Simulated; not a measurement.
# ZnPS3: the cost of one run

Computed with an electronic-structure code (DFT PBE+D3(BJ), scalar-relativistic, plane waves, PAW, unless a step's input says otherwise).

3 further runs of the same task are left out: 3 set aside as unsound or not needed.

### Step 1. The system as given

Symmetry: C2/m, No. 12, monoclinic system. The conventional cell has a = 5.926 Å, b = 10.268 Å, c = 6.666 Å, α = 90.00°, β = 107.04°, γ = 90.00°. Zn (site symmetry 2) has 6 S at 2.55 Å as nearest neighbours. Around P (site symmetry m) lie 3 S at 2.04 Å and 1 P at 2.20 Å. S (site symmetry 1) is surrounded by 1 P at 2.04 Å and 2 Zn at 2.55 Å. Around S (site symmetry m) lie 1 P at 2.04 Å and 2 Zn at 2.55 Å.

Structure file:

```
CELL_PARAMETERS angstrom
2.96318 -5.13416 0.00090
2.96318 5.13416 0.00090
-1.95554 0.00000 6.37269
ATOMIC_POSITIONS crystal
Zn 0.66725 0.33275 0.00000
Zn 0.33275 0.66725 0.00000
P 0.94241 0.94241 0.82719
P 0.05759 0.05759 0.17281
S 0.58331 0.91645 0.74742
S 0.08355 0.41669 0.25258
S 0.74981 0.74981 0.25136
S 0.25019 0.25019 0.74864
S 0.41669 0.08355 0.25258
S 0.91645 0.58331 0.74742
```

It goes back to an entry of the Materials Project.

It is the result of an earlier relaxation at this level (volume 19.39 Å³/atom; gap on the mesh: 2.04 eV).

Its energy, with the smearing taken to zero, is -13568.9544 eV for the 10-atom cell on a 6×6×4 mesh; differences below count from it.

### Step 2. Next cell: atoms packed at random at 1.08 times the crystal's volume

2 Zn, 2 P, 6 S were thrown into a skewed cell at random, at 1.08 times a reference volume of the solid, and pushed apart as soft spheres.

The cell holds 2 Zn, 2 P, 6 S: a = 5.627 Å, b = 6.017 Å, c = 6.217 Å, α = 92.82°, β = 94.97°, γ = 89.16°.

### Step 3. Relaxing on a coarse mesh

Cell and atoms move without symmetry, on a coarse mesh with loose thresholds.

File input.yaml:

```yaml
crystal:
  lattice:
    - [5.620915, 0.039418, -0.255647]
    - [0.039418, 6.015171, -0.149616]
    - [-0.255647, -0.149616, 6.209807]
  atoms:
    - { symbol: Zn, position: [0.8754647658, 0.3933254812, 0.9136570192] }
    - { symbol: Zn, position: [0.2683083665, 0.8855746741, 0.7149922122] }
    - { symbol: P, position: [0.2514014601, 0.3866627391, 0.5013243932] }
    - { symbol: P, position: [0.3838981975, 0.9545112272, 0.1364004451] }
    - { symbol: S, position: [0.4388118786, 0.4713386896, 0.838745798] }
    - { symbol: S, position: [0.9105015892, 0.6257981445, 0.6223359771] }
    - { symbol: S, position: [0.1369759146, 0.5082714836, 0.2073575319] }
    - { symbol: S, position: [0.6561604256, 0.1964646487, 0.3815944485] }
    - { symbol: S, position: [0.1074323244, 0.9594170309, 0.3621408749] }
    - { symbol: S, position: [0.6650409383, 0.9688845934, 0.8443475841] }
  symmetry: { detect: false }
basis:
  ecutwfc: 420
kpoints:
  mp_grid: { grid: [2, 2, 1], shift: [0.5, 0.5, 0.0] }
hamiltonian:
  xc: pbe
  dispersion: d3bj
scf:
  occupations: { method: gaussian, width: 0.1 }
  lower_state_search: "off"
output:
  forces: true
  stress: true
  eigenvalues: true
relax:
  adjacent_minimum: "off"
  f_tol: 0.04
  max_steps: 70
  cell: { stress_tol: 0.3 }
```

Started as:

```bash
> dft run input.yaml --threads 2 --pin off --max-ram 4096MiB --backend cpu --events-out ev --progress --plain --runs-dir out
```

**Question.** How long does this run take on 2 threads of Intel Xeon 6975P-C (Granite Rapids), shared host, and how much memory does it need?

About 51 s, with a peak of 0.51 GiB.
